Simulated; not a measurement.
# NbAs: magnetic states, part 2 of 3

The task, for NbAs: relax the cell, then find which magnetic order is lowest.

DFT PBEsol, scalar-relativistic, plane waves, PAW. The steps go on from the part before.

### Step 4. Relaxing cell and atoms

Input file input.yaml:

```yaml
crystal:
  lattice:
    - [0.0, 2.87518862, 2.87518862]
    - [2.87518862, 0.0, 2.87518862]
    - [2.87518862, 2.87518862, 0.0]
  atoms:
    - { symbol: Nb, position: [0.0, 0.0, 0.0] }
    - { symbol: As, position: [0.25, 0.25, 0.25] }
basis:
  ecutwfc: 420
kpoints:
  mp_grid: { grid: [12, 12, 12] }
hamiltonian:
  xc: pbesol
scf:
  occupations: { method: gaussian, width: 0.1 }
output:
  forces: true
  stress: true
  eigenvalues: true
  write_density: true
  write_potential: true
  elf: true
  volumetric_format: npy
relax:
  adjacent_minimum: "off"
  f_tol: 0.01
  max_steps: 80
  cell: { stress_tol: 0.05 }
```

Command:

```bash
dft run input.yaml --threads 1 --pin off --max-ram 2560MiB --backend cpu --events-out ev --progress --plain --runs-dir out
```

What it wrote:

```text
Warning: RAYON_NUM_THREADS=1 ignored (pool sized by the plan → 1); use --threads N
Engine: dft, x86_64-unknown-linux-gnu
Pseudopotentials: kind: paw
Pseudopotential: Nb, paw, valence charge 13, recommended cutoff 420 eV (normal), Nb.paw
Pseudopotential: As, paw, valence charge 15, recommended cutoff 420 eV (normal), As.paw
Functional definition: PBEsol
  exchange = pbesol_x
  correlation = pbesol_c
Crystal: 2 atoms, lattice volume = 47.537 Å³
Basis set: ecut = 420 eV, 941 PW (Γ), exchange–correlation on 60×60×60 points (8 copies of the dense FFT grid, shifted against one another)
Bands: 18, of which v1, the nominal top of the filled ones, is band 14 counted from 1 (13 counted from 0)
Symmetry: 24 space group operations
Space group: F-43m (ITA 216), of the structure as read, at distance tolerance 3.6e-5 Å
k-points: 72 of 1728 (time reversal used)
Non-local potential: Nb, projectors of the file, l = 0: 3, l = 1: 2, l = 2: 2, l = 3: 1
Non-local potential: As, projectors of the file, l = 0: 2, l = 1: 2, l = 2: 3, l = 3: 1
PAW form: soft (Blöchl's): semilocal exchange-correlation on the pseudo side does not see the compensation charge
PAW frozen core: Nb, regenerated for the run's functional, and the local potential with it (the file was generated under x = pbe(κ = 0.804, μ = 0.2195149727645171), c = pbe(β = 0.06672455060314922))
PAW frozen core: As, regenerated for the run's functional, and the local potential with it (the file was generated under x = pbe(κ = 0.804, μ = 0.2195149727645171), c = pbe(β = 0.06672455060314922))
PAW one-centre angular grid: Nb, 590 points (default); XC on 64 Gauss nodes
PAW one-centre angular grid: As, 590 points (default); XC on 64 Gauss nodes
Initial density: superposition of atomic densities (neutral atoms: chi_scale 0, normalization atom), corrected by the library's trained network
Initial wavefunctions: pseudopotential atomic-orbital guess
Functional: x = pbesol(κ = 0.804, μ = 0.12345679012345678), c = pbesol(β = 0.046)
SCF iter   1: F=—  HF=-9307.767775 eV  |F-HF|=—  |Δ(HF+E_count)|=         —  Δρ=4.80e-3  dr2=1.88e-2  ethr=1.77e-3  ⟨swp⟩=5.8  Hψ=6510  notcnv=0
preconditioner: auto → Kerker (q_TF=auto, 2.498 Å⁻¹)  [metal: Δε(μ)=0.014 eV  Ē_g=6.392 eV  σ=0.100 eV  W_gap=0.08  n_scr=14 (ndim 8)  ℏωp=17.0 eV  f_vac=0.009  D(μ)=2.49/eV (n_scr^D=14)]
SCF iter   2: F=—  HF=-9307.763268 eV  |F-HF|=—  |Δ(HF+E_count)|=   4.51e-3  Δρ=2.03e-3  dr2=3.04e-3  ethr=6.73e-5  ⟨swp⟩=1.1  Hψ=1878  notcnv=0
SCF iter   3: F=—  HF=-9307.762649 eV  |F-HF|=—  |Δ(HF+E_count)|=   6.19e-4  Δρ=6.89e-4  dr2=3.44e-4  ethr=1.09e-5  ⟨swp⟩=2.0  Hψ=1575  notcnv=0
SCF iter   4: F=—  HF=-9307.762644 eV  |F-HF|=—  |Δ(HF+E_count)|=   5.06e-6  Δρ=2.51e-4  dr2=5.58e-5  ethr=1.23e-6  ⟨swp⟩=2.3  Hψ=1852  notcnv=0
SCF iter   5: F=—  HF=-9307.762616 eV  |F-HF|=—  |Δ(HF+E_count)|=   2.87e-5  Δρ=1.54e-4  dr2=1.57e-5  ethr=1.99e-7  ⟨swp⟩=2.0  Hψ=2160  notcnv=0
SCF iter   6: F=—  HF=-9307.762622 eV  |F-HF|=—  |Δ(HF+E_count)|=   6.44e-6  Δρ=3.77e-5  dr2=8.14e-7  ethr=5.60e-8  ⟨swp⟩=2.0  Hψ=1592  notcnv=0
SCF iter   7: F=-9307.762622 eV  HF=-9307.762622 eV  |F-HF|=1.15e-8  |Δ(HF+E_count)|=   3.02e-7  Δρ=8.69e-6  dr2=5.74e-8  ethr=3.57e-10  ⟨swp⟩=6.2  Hψ=8218  notcnv=0
SCF 1 converged in 7 iterations: F = -9307.762622 eV  dr2 = 5.74e-8
relax step   1: F+E_penalty+E_count = -9307.76262241 eV  Δ(F+E_penalty+E_count) = +0.000e0 eV  max|allowed force component| = 2.498e-16 eV/Å  Δτ_max = 0.0000 Å  P = -0.299 GPa  Ω = 47.537 Å³  (7 SCF iters, dr2 threshold 1.00e-7 eV, accepted)
Crystal: 2 atoms, lattice volume = 47.340 Å³
Initial density: handed on by an earlier stage of this run
Initial wavefunctions: those handed on with the density
iter 1 solved again at ethr=3.35e-8 eV; its pass at ethr=3.10e-3 eV (dr2=9.39e-6 eV) is discarded
SCF iter   1: F=—  HF=-9307.762755 eV  |F-HF|=—  |Δ(HF+E_count)|=         —  Δρ=1.42e-4  dr2=7.40e-6  ethr=3.35e-8  ⟨swp⟩=2.0  Hψ=7111  notcnv=0
preconditioner: auto → Kerker (q_TF=auto, 2.500 Å⁻¹)  [metal: Δε(μ)=0.010 eV  Ē_g=6.369 eV  σ=0.100 eV  W_gap=0.05  n_scr=14 (ndim 8)  ℏωp=17.1 eV  f_vac=0.005  D(μ)=2.54/eV (n_scr^D=26)]
SCF iter   2: F=—  HF=-9307.762754 eV  |F-HF|=—  |Δ(HF+E_count)|=   1.10e-6  Δρ=8.67e-5  dr2=2.99e-6  ethr=2.64e-8  ⟨swp⟩=1.0  Hψ=1296  notcnv=0
SCF iter   3: F=—  HF=-9307.762753 eV  |F-HF|=—  |Δ(HF+E_count)|=   1.81e-7  Δρ=2.03e-5  dr2=3.47e-7  ethr=1.07e-8  ⟨swp⟩=2.4  Hψ=2233  notcnv=0
SCF iter   4: F=-9307.762753 eV  HF=-9307.762753 eV  |F-HF|=1.07e-8  |Δ(HF+E_count)|=   1.26e-7  Δρ=1.03e-5  dr2=6.71e-8  ethr=7.14e-10  ⟨swp⟩=8.0  Hψ=7817  notcnv=0
SCF 2 converged in 4 iterations: F = -9307.762753 eV  dr2 = 6.71e-8
relax step   2: F+E_penalty+E_count = -9307.76275335 eV  Δ(F+E_penalty+E_count) = -1.309e-4 eV  max|allowed force component| = 1.989e-16 eV/Å  Δτ_max = 0.0000 Å  P = +0.121 GPa  Ω = 47.340 Å³  energy of the carried Pulay correction = +2.090e-5 eV  (4 SCF iters, dr2 threshold 2.00e-7 eV, accepted)
Crystal: 2 atoms, lattice volume = 47.396 Å³
iter 1 solved again at ethr=2.11e-9 eV; its pass at ethr=3.10e-3 eV (dr2=5.92e-7 eV) is discarded
SCF iter   1: F=—  HF=-9307.762769 eV  |F-HF|=—  |Δ(HF+E_count)|=         —  Δρ=4.19e-5  dr2=4.60e-7  ethr=2.11e-9  ⟨swp⟩=2.0  Hψ=7110  notcnv=0
preconditioner: auto → Kerker (q_TF=auto, 2.499 Å⁻¹)  [metal: Δε(μ)=0.010 eV  Ē_g=6.363 eV  σ=0.100 eV  W_gap=0.05  n_scr=14 (ndim 8)  ℏωp=17.1 eV  f_vac=0.005  D(μ)=2.54/eV (n_scr^D=26)]
SCF iter   2: F=—  HF=-9307.762769 eV  |F-HF|=—  |Δ(HF+E_count)|=   4.38e-7  Δρ=2.49e-5  dr2=1.64e-7  ethr=1.64e-9  ⟨swp⟩=2.0  Hψ=2104  notcnv=0
SCF iter   3: F=-9307.762769 eV  HF=-9307.762769 eV  |F-HF|=2.13e-8  |Δ(HF+E_count)|=   4.07e-9  Δρ=4.85e-6  dr2=1.50e-8  ethr=1.31e-10  ⟨swp⟩=5.3  Hψ=8026  notcnv=0
SCF 3 converged in 3 iterations: F = -9307.762769 eV  dr2 = 1.50e-8
relax step   3: F+E_penalty+E_count = -9307.76276865 eV  Δ(F+E_penalty+E_count) = -1.530e-5 eV  max|allowed force component| = 1.858e-16 eV/Å  Δτ_max = 0.0000 Å  P = -0.000 GPa  Ω = 47.396 Å³  energy of the carried Pulay correction = +1.488e-5 eV  (3 SCF iters, dr2 threshold 3.67e-8 eV, accepted)
Initial wavefunctions: pseudopotential atomic-orbital guess (no wavefunctions were taken with the density)
iter 1 solved again at ethr=3.77e-8 eV; its pass at ethr=3.10e-3 eV (dr2=1.06e-5 eV) is discarded
SCF iter   1: F=—  HF=-9307.762756 eV  |F-HF|=—  |Δ(HF+E_count)|=         —  Δρ=5.69e-6  dr2=1.77e-8  ethr=3.77e-8  ⟨swp⟩=3.3  Hψ=9745  notcnv=0
SCF iter   2: F=—  HF=-9307.762755 eV  |F-HF|=—  |Δ(HF+E_count)|=   9.77e-7  Δρ=3.19e-6  dr2=3.45e-9  ethr=6.32e-11  ⟨swp⟩=2.0  Hψ=2253  notcnv=0
SCF iter   3: F=—  HF=-9307.762755 eV  |F-HF|=—  |Δ(HF+E_count)|=  2.78e-10  Δρ=1.88e-6  dr2=1.49e-9  ethr=1.23e-11  ⟨swp⟩=1.0  Hψ=1296  notcnv=0
SCF iter   4: F=—  HF=-9307.762755 eV  |F-HF|=—  |Δ(HF+E_count)|=  1.47e-10  Δρ=3.17e-7  dr2=6.43e-11  ethr=5.33e-12  ⟨swp⟩=2.0  Hψ=1573  notcnv=0
SCF iter   5: F=-9307.762755 eV  HF=-9307.762755 eV  |F-HF|=0.00e0  |Δ(HF+E_count)|=  1.82e-11  Δρ=1.12e-7  dr2=1.02e-11  ethr=1.00e-12  ⟨swp⟩=5.5  Hψ=5201  notcnv=0
SCF 4 converged in 5 iterations: F = -9307.762755 eV  dr2 = 1.02e-11
relax step   4: F+E_penalty+E_count = -9307.76275470 eV  Δ(F+E_penalty+E_count) = +1.395e-5 eV  max|allowed force component| = 1.422e-16 eV/Å  Δτ_max = 0.0000 Å  P = -0.001 GPa  Ω = 47.396 Å³  stress off target by 6.26e-4 GPa  SCF on the basis re-selected at this cell (its energy is not comparable with the rows above)  (5 SCF iters)
basis re-selected at this cell: Δ(F+E_penalty+E_count) = +1.395e-5 eV, ΔP = -0.000 GPa vs the last step (what re-selecting the basis moved, of the pressure what is left beyond the Pulay correction that the steps carried, after the strain that the cell walked since its last selection, with what the two solves' SCF thresholds leave and, on support functions, any second-order correction that the steps lacked; it is no measure of the basis error at this ecutwfc). This SCF's stress stands 6.26e-4 GPa from its target on what of the cell is left free (relax.cell.stress_tol is 5.00e-2 GPa) and its largest allowed force component is 1.42e-16 eV/Å (relax.f_tol is 1.00e-2 eV/Å): within both
SCF converged after 5 iterations
Free energy (F): -9307.762755 eV
Harris-Foulkes:  -9307.762755 eV  (|F-HF|=0.00e0)
Internal energy: -9307.750045 eV  (E = F + TS)
E sigma→0 (E₀):  -9307.756400 eV
Entropy (-TS):   -0.012710 eV (-6.355 meV/atom)
Fermi energy:    10.937718 eV
--- Per-component energies (eV) ---
  E_band       = -389.427376
  E_kinetic    = 496.915876
  E_local      = -2910.353106  (includes V_loc(G=0)·N_el)
  E_nonlocal   = -544.968669
  E_hartree    = 1368.626723
  E_xc         = -251.693377
  E_vxc        = -289.836945  (∫ρ·V_xc dr)
  E_paw        = -4811.462077  (= ΣΔE_a)
  E_vpaw       = 121.561946  (= ΣTr[D̂ρ^β])
  E_aug_tail   = 0.000015  (compensation charges beyond the density's cutoff)
  E_ewald      = -2655.970566
  E_core_change = 1.155138  (= ΣΔE_core)
  E_smearing   = -0.012710  (= −TS)
  E_closure    = 0.000000  (closes the sum)
  Σ components = -9307.762755   (vs F -9307.762755, Δ=0.00e0)
--- Forces (eV/Å), atoms counted from 1 ---
  atom   1  Nb     0.00000000    -0.00000000    -0.00000000
  atom   2  As    -0.00000000     0.00000000     0.00000000
  max |Σ_I F_I| component: 2.71e-16 eV/Å
--- Stress (GPa, compression-positive) ---
       -0.000626      -0.000000      -0.000000
       -0.000000      -0.000626      -0.000000
       -0.000000      -0.000000      -0.000626
  P = ⅓ Tr σ = -0.0006 GPa (-0.006 kbar)
--- Band table (eV; the first three rows and the last of 72) ---
  k-point 0: bands = ["-44.3697", "-24.3851", "-24.3851", "-24.3851", "-24.3449", "-24.3449", "-20.4573", "-20.4573", "-20.4573", "-0.9522", "7.4007", "7.4007", "7.4007", "10.9432", "10.9432", "13.2284", "16.6376", "16.6376"]
  k-point 1: bands = ["-44.3694", "-24.3847", "-24.3847", "-24.3836", "-24.3449", "-24.3449", "-20.4642", "-20.4585", "-20.4585", "-0.8946", "7.2964", "7.4376", "7.4376", "10.9115", "10.9115", "13.4682", "16.2825", "16.6046"]
  k-point 2: bands = ["-44.3687", "-24.3837", "-24.3837", "-24.3798", "-24.3449", "-24.3449", "-20.4832", "-20.4616", "-20.4616", "-0.7343", "7.0597", "7.5341", "7.5341", "10.8564", "10.8564", "13.9649", "15.4977", "16.3882"]
  k-point 71: bands = ["-44.3646", "-24.3755", "-24.3750", "-24.3614", "-24.3460", "-24.3448", "-20.5486", "-20.5085", "-20.4982", "0.2709", "6.9402", "7.5339", "8.8722", "9.6986", "10.9435", "11.7874", "12.6704", "13.9451"]
--- Relaxed structure (3 steps of the walk, 3 accepted, 1 SCFs on fresh bases) ---
  F+E_penalty+E_count = -9307.76275470 eV   max|allowed force component| = 1.422e-16 eV/Å   (the final SCF, on the basis selected at the relaxed cell)
  cell:  # Å, volume = 47.3964 Å³
    - [2.8534083384215305e-33, 2.8723581278254118, 2.8723581278254118]
    - [2.8723581278254118, 0.0, 2.8723581278254118]
    - [2.8723581278254118, 2.8723581278254118, 5.2991869142114136e-33]
  atoms:
    - { symbol: Nb, position: [-5.0238354737590285e-34, 3.907427590701466e-34, 9.489467005989277e-34] }
    - { symbol: As, position: [0.25, 0.25, 0.25] }
```

Run time: 38 s. Hardware: 1 thread of Intel Xeon at 2.70GHz, shared host; peak memory 0.42 GiB.

Step by step:

| step | energy from step 1 (eV/cell) | largest force component (eV/Å) | pressure (GPa) | volume (Å³) |
| --- | --- | --- | --- | --- |
| 1 | 0.0000 | 0.0000 | -0.30 | 47.54 |
| 2 | -0.0001 | 0.0000 | 0.12 | 47.34 |
| 3 | -0.0001 | 0.0000 | 0.00 | 47.40 |
| 4 | -0.0001 | 0.0000 | 0.00 | 47.40 |

Step 1 is the start. Step 4 repeats the geometry before it on a plane-wave basis chosen anew for that cell, so its energy need not be comparable with the rows above.

Lengths and angles in the start's conventional setting:

|  | before | after | change |
| --- | --- | --- | --- |
| a (Å) | 5.750 | 5.745 | -0.1 % |
| b (Å) | 5.750 | 5.745 | -0.1 % |
| c (Å) | 5.750 | 5.745 | -0.1 % |
| volume (Å³/atom) | 23.77 | 23.70 | -0.3 % |
| shortest distance (Å) | 2.490 | 2.488 | -0.1 % |
| space group (0.01 Å) | F-43m | F-43m | same |

The run keeps the 24 symmetry operations of the start, so it could not have lowered the symmetry.

Axes a, b and c in the maps are those of this run's conventional cell (a, b, c = 5.745, 5.745, 5.745 Å).

Density in a lattice plane of the grid's cell (edges 5.74 and 5.74 Å, at 0.000 of the third edge), which holds Nb.

Values in e/Å³, 12 rows by 12 columns:
```
4.38 2.66 0.44 0.14 0.08 0.04 0.03 0.04 0.08 0.14 0.44 2.66
0.68 0.44 0.24 0.17 0.12 0.08 0.06 0.08 0.12 0.17 0.24 0.44
0.13 0.14 0.17 0.19 0.17 0.14 0.13 0.14 0.17 0.19 0.17 0.14
0.06 0.08 0.12 0.17 0.24 0.44 0.68 0.44 0.24 0.17 0.12 0.08
0.03 0.04 0.08 0.14 0.44 2.66 4.38 2.66 0.44 0.14 0.08 0.04
0.02 0.03 0.06 0.13 0.68 4.38 4.25 4.38 0.68 0.13 0.06 0.03
0.03 0.04 0.08 0.14 0.44 2.66 4.38 2.66 0.44 0.14 0.08 0.04
0.06 0.08 0.12 0.17 0.24 0.44 0.68 0.44 0.24 0.17 0.12 0.08
0.13 0.14 0.17 0.19 0.17 0.14 0.13 0.14 0.17 0.19 0.17 0.14
0.68 0.44 0.24 0.17 0.12 0.08 0.06 0.08 0.12 0.17 0.24 0.44
4.38 2.66 0.44 0.14 0.08 0.04 0.03 0.04 0.08 0.14 0.44 2.66
4.25 4.38 0.68 0.13 0.06 0.03 0.02 0.03 0.06 0.13 0.68 4.38
```
Columns run along the first of these edges and rows up along the second, over one cell in 12 and 12 even steps from the bottom left corner. Atoms in the plane (fractional): Nb at (0.00, 0.00), Nb at (0.50, 0.50).

ELF in the same plane.

Ten even steps from '0' (0.02) to '9' (0.76):
```
579831111100000111113897
998522232110001123222589
654224554321012345542245
111246776421112467764211
112467776421112467776421
112467764211111246776421
012345542245654224554321
001123222589998522232110
000111113897579831111100
000011114894049841111000
000111113897579831111100
001123222589998522232110
012345542245654224554321
112467764211111246776421
112467776421112467776421
111246776421112467764211
654224554321012345542245
998522232110001123222589
579831111100000111113897
049841111000000011114894
```
Columns run along the first of these edges and rows up along the second, over one cell in 24 and 20 even steps from the bottom left corner. Atoms in the plane (fractional): Nb at (0.00, 0.00), Nb at (0.50, 0.50).

Both are smooth fields of the valence electrons: close to the nuclei they are not physical.

Maxima of ELF outside the ion cores: 0.69 in the shell around As, 1.0 Å from As.

### Step 5. Start: large parallel starting moments

Input file input.yaml:

```yaml
crystal:
  lattice:
    - [0.0, 2.8723581278, 2.8723581278]
    - [2.8723581278, 0.0, 2.8723581278]
    - [2.8723581278, 2.8723581278, 0.0]
  atoms:
    - { symbol: Nb, position: [0.0, 0.0, 0.0], spin: 2.5 }
    - { symbol: As, position: [0.25, 0.25, 0.25] }
basis:
  ecutwfc: 420
kpoints:
  mp_grid: { grid: [12, 12, 12] }
hamiltonian:
  xc: pbesol
scf:
  occupations: { method: gaussian, width: 0.1 }
  lower_state_search: "off"
output:
  forces: true
  stress: true
  eigenvalues: true
  populations: true
magnetization:
  spin_polarized: true
```

Command:

```bash
dft run input.yaml --threads 1 --pin off --max-ram 2560MiB --backend cpu --events-out ev --progress --plain --runs-dir out
```

What it wrote, cut to the lines that bear on the results:

```text
Warning: RAYON_NUM_THREADS=1 ignored (pool sized by the plan → 1); use --threads N
[...]
[... 4 set-up lines as earlier in the session ...]
[...]
Crystal: 2 atoms, lattice volume = 47.396 Å³
Basis set: ecut = 420 eV, 941 PW (Γ), exchange–correlation on 60×60×60 points (8 copies of the dense FFT grid, shifted against one another)
[...]
WARN: the starting moments were not kept: the SCF closed with an absolute magnetisation of 1.2e-5 μB, where they sum to 2.5 μB in size (1 site). That is at most 0.1 of that sum. Measured as dr2_m measures the in/out step, that magnetisation stands 2.9e-11 eV from none, at or under the [...]
--- Stress (GPa, compression-positive) ---
       -0.000636       0.000000      -0.000000
       -0.000000      -0.000636       0.000000
       -0.000000       0.000000      -0.000636
  P = ⅓ Tr σ = -0.0006 GPa (-0.006 kbar)
--- Band table (eV; the first three rows and the last of 144) ---
  k-point 0 ↑: bands = ["-44.3697", "-24.3850", "-24.3850", "-24.3850", "-24.3449", "-24.3449", "-20.4573", "-20.4573", "-20.4573", "-0.9522", "7.4007", "7.4007", "7.4007", "10.9432", "10.9432", "13.2284", "16.6376", "16.6376", "16.6376", "19.1416"]
[...]
--- Löwdin populations: 2 sites ---
  site symbol       q [e]    m [muB]
     0     Nb     12.7434    -0.0000
     1     As     15.1642     0.0000
  spilling = 0.003299 (of n_electrons = 28.000000)
```

It took 23 s on 1 thread of Intel Xeon at 2.70GHz, shared host; peak memory 0.45 GiB.

Result: -4653.8782 eV/atom at zero smearing, pressure 0.00 GPa and no gap on the mesh. The moments have vanished. The log warns that the starting moments were lost.

### Step 6. Magnetic start: antiferromagnetic, doubled cell, propagation vector (0, 0, 1/2)

Input file input.yaml:

```yaml
crystal:
  lattice:
    - [0.0, 2.8723581278, 2.8723581278]
    - [2.8723581278, 0.0, 2.8723581278]
    - [5.7447162557, 5.7447162557, 0.0]
  atoms:
    - { symbol: Nb, position: [1.0, 0.0, 0.0], spin: 1.0 }
    - { symbol: As, position: [0.25, 0.25, 0.125] }
    - { symbol: Nb, position: [1.0, 0.0, 0.5], spin: -1.0 }
    - { symbol: As, position: [0.25, 0.25, 0.625] }
basis:
  ecutwfc: 420
kpoints:
  mp_grid: { grid: [12, 12, 6] }
hamiltonian:
  xc: pbesol
scf:
  occupations: { method: gaussian, width: 0.1 }
  lower_state_search: "off"
output:
  forces: true
  stress: true
  eigenvalues: true
  populations: true
magnetization:
  spin_polarized: true
```

Command:

```bash
dft run input.yaml --threads 1 --pin off --max-ram 2560MiB --backend cpu --events-out ev --progress --plain --runs-dir out
```

What it wrote, cut to the lines that bear on the results:

```text
Warning: RAYON_NUM_THREADS=1 ignored (pool sized by the plan → 1); use --threads N
[...]
[... 4 set-up lines as earlier in the session ...]
[...]
Crystal: 4 atoms, lattice volume = 94.793 Å³
[...]
--- Stress (GPa, compression-positive) ---
        0.120386       0.032847      -0.032847
        0.032847       0.120386      -0.032847
       -0.032847      -0.032847       0.120386
  P = ⅓ Tr σ = 0.1204 GPa (1.204 kbar)
--- Band table (eV; the first three rows and the last of 196) ---
[...]
--- Löwdin populations: 4 sites ---
  site symbol       q [e]    m [muB]
     0     Nb     12.7424     0.3239
     1     As     15.1655    -0.0145
     2     Nb     12.7424    -0.3239
     3     As     15.1655     0.0145
  spilling = 0.003291 (of n_electrons = 56.000000)
```

Run time: 60 s. Hardware: 1 thread of Intel Xeon at 2.70GHz, shared host; peak memory 0.63 GiB.

This run gives -4653.8788 eV/atom at zero smearing, pressure 0.12 GPa, largest force 0.017 eV/Å and no gap on the mesh. Site moments in spheres: Nb +0.19, Nb -0.19 μB; cell moment 0.00 μB.

### Step 7. Magnetic start: antiferromagnetic, doubled cell, propagation vector (0, 1/2, 1/2)

Input file input.yaml:

```yaml
crystal:
  lattice:
    - [0.0, 2.8723581278, 2.8723581278]
    - [5.7447162557, 2.8723581278, 2.8723581278]
    - [5.7447162557, 5.7447162557, 0.0]
  atoms:
    - { symbol: Nb, position: [1.0, 0.0, 0.0], spin: 1.0 }
    - { symbol: As, position: [0.25, 0.25, 0.0] }
    - { symbol: Nb, position: [1.0, 0.0, 0.5], spin: -1.0 }
    - { symbol: As, position: [0.25, 0.25, 0.5] }
basis:
  ecutwfc: 420
kpoints:
  mp_grid: { grid: [12, 12, 6] }
hamiltonian:
  xc: pbesol
scf:
  occupations: { method: gaussian, width: 0.1 }
  lower_state_search: "off"
output:
  forces: true
  stress: true
  eigenvalues: true
  populations: true
magnetization:
  spin_polarized: true
```

Command:

```bash
dft run input.yaml --threads 1 --pin off --max-ram 2560MiB --backend cpu --events-out ev --progress --plain --runs-dir out
```

What it wrote, cut to the lines that bear on the results:

```text
Warning: RAYON_NUM_THREADS=1 ignored (pool sized by the plan → 1); use --threads N
[...]
[... 4 set-up lines as earlier in the session ...]
[...]
Crystal: 4 atoms, lattice volume = 94.793 Å³
Basis set: ecut = 420 eV, 1875 PW (Γ), FFT grids on a1, a2−a3, −a1+a2, exchange–correlation on 60×60×80 points (8 copies of the dense FFT grid, shifted against one another)
[...]
WARN: the starting moments were not kept: the SCF closed with an absolute magnetisation of 4.1e-6 μB, where they sum to 2 μB in size (2 sites). That is at most 0.1 of that sum. Measured as dr2_m measures the in/out step, that magnetisation stands 1.5e-12 eV from none, at or under the [...]
  atom   3  Nb    -0.00000000     0.00000000     0.00000000
  atom   4  As    -0.00000000    -0.00000000    -0.00000000
[...]
--- Stress (GPa, compression-positive) ---
       -0.000628      -0.000000      -0.000000
       -0.000000      -0.000628       0.000000
       -0.000000       0.000000      -0.000628
  P = ⅓ Tr σ = -0.0006 GPa (-0.006 kbar)
--- Band table (eV; the first three rows and the last of 200) ---
[...]
--- Löwdin populations: 4 sites ---
  site symbol       q [e]    m [muB]
     0     Nb     12.7434     0.0000
     1     As     15.1642     0.0000
     2     Nb     12.7434    -0.0000
     3     As     15.1642     0.0000
  spilling = 0.003299 (of n_electrons = 56.000000)
```

Run time: 83 s. Hardware: 1 thread of Intel Xeon at 2.70GHz, shared host; peak memory 0.62 GiB.

This run gives -4653.8782 eV/atom at zero smearing, pressure 0.00 GPa and no gap on the mesh. The moments have vanished. The log warns that the starting moments were lost.

### Step 8. The magnetic starts in order of energy

All runs keep the base geometry. A propagation vector, in units of the reciprocal vectors, doubles the cell. Energies are extrapolated to zero smearing. The moments by site are integrated in spheres around the atoms, sized by the neighbour distance.

```csv
start,ends,energy above the lowest (meV/atom),site moments (μB),gap on the mesh (eV),pressure (GPa),CPU time
"antiferromagnetic, doubled cell, propagation vector (0, 0, 1/2)",antiferromagnetic,0.00,"Nb +0.19, Nb -0.19",metal,0.1,60 s
no spin,non-magnetic (imposed),0.63,none,metal,0.0,38 s
large parallel starting moments,non-magnetic,0.63,none over 0.05,metal,0.0,23 s
"antiferromagnetic, doubled cell, propagation vector (0, 1/2, 1/2)",non-magnetic,0.63,none over 0.05,metal,0.0,83 s
```

(Continued in part 3 of 3.)
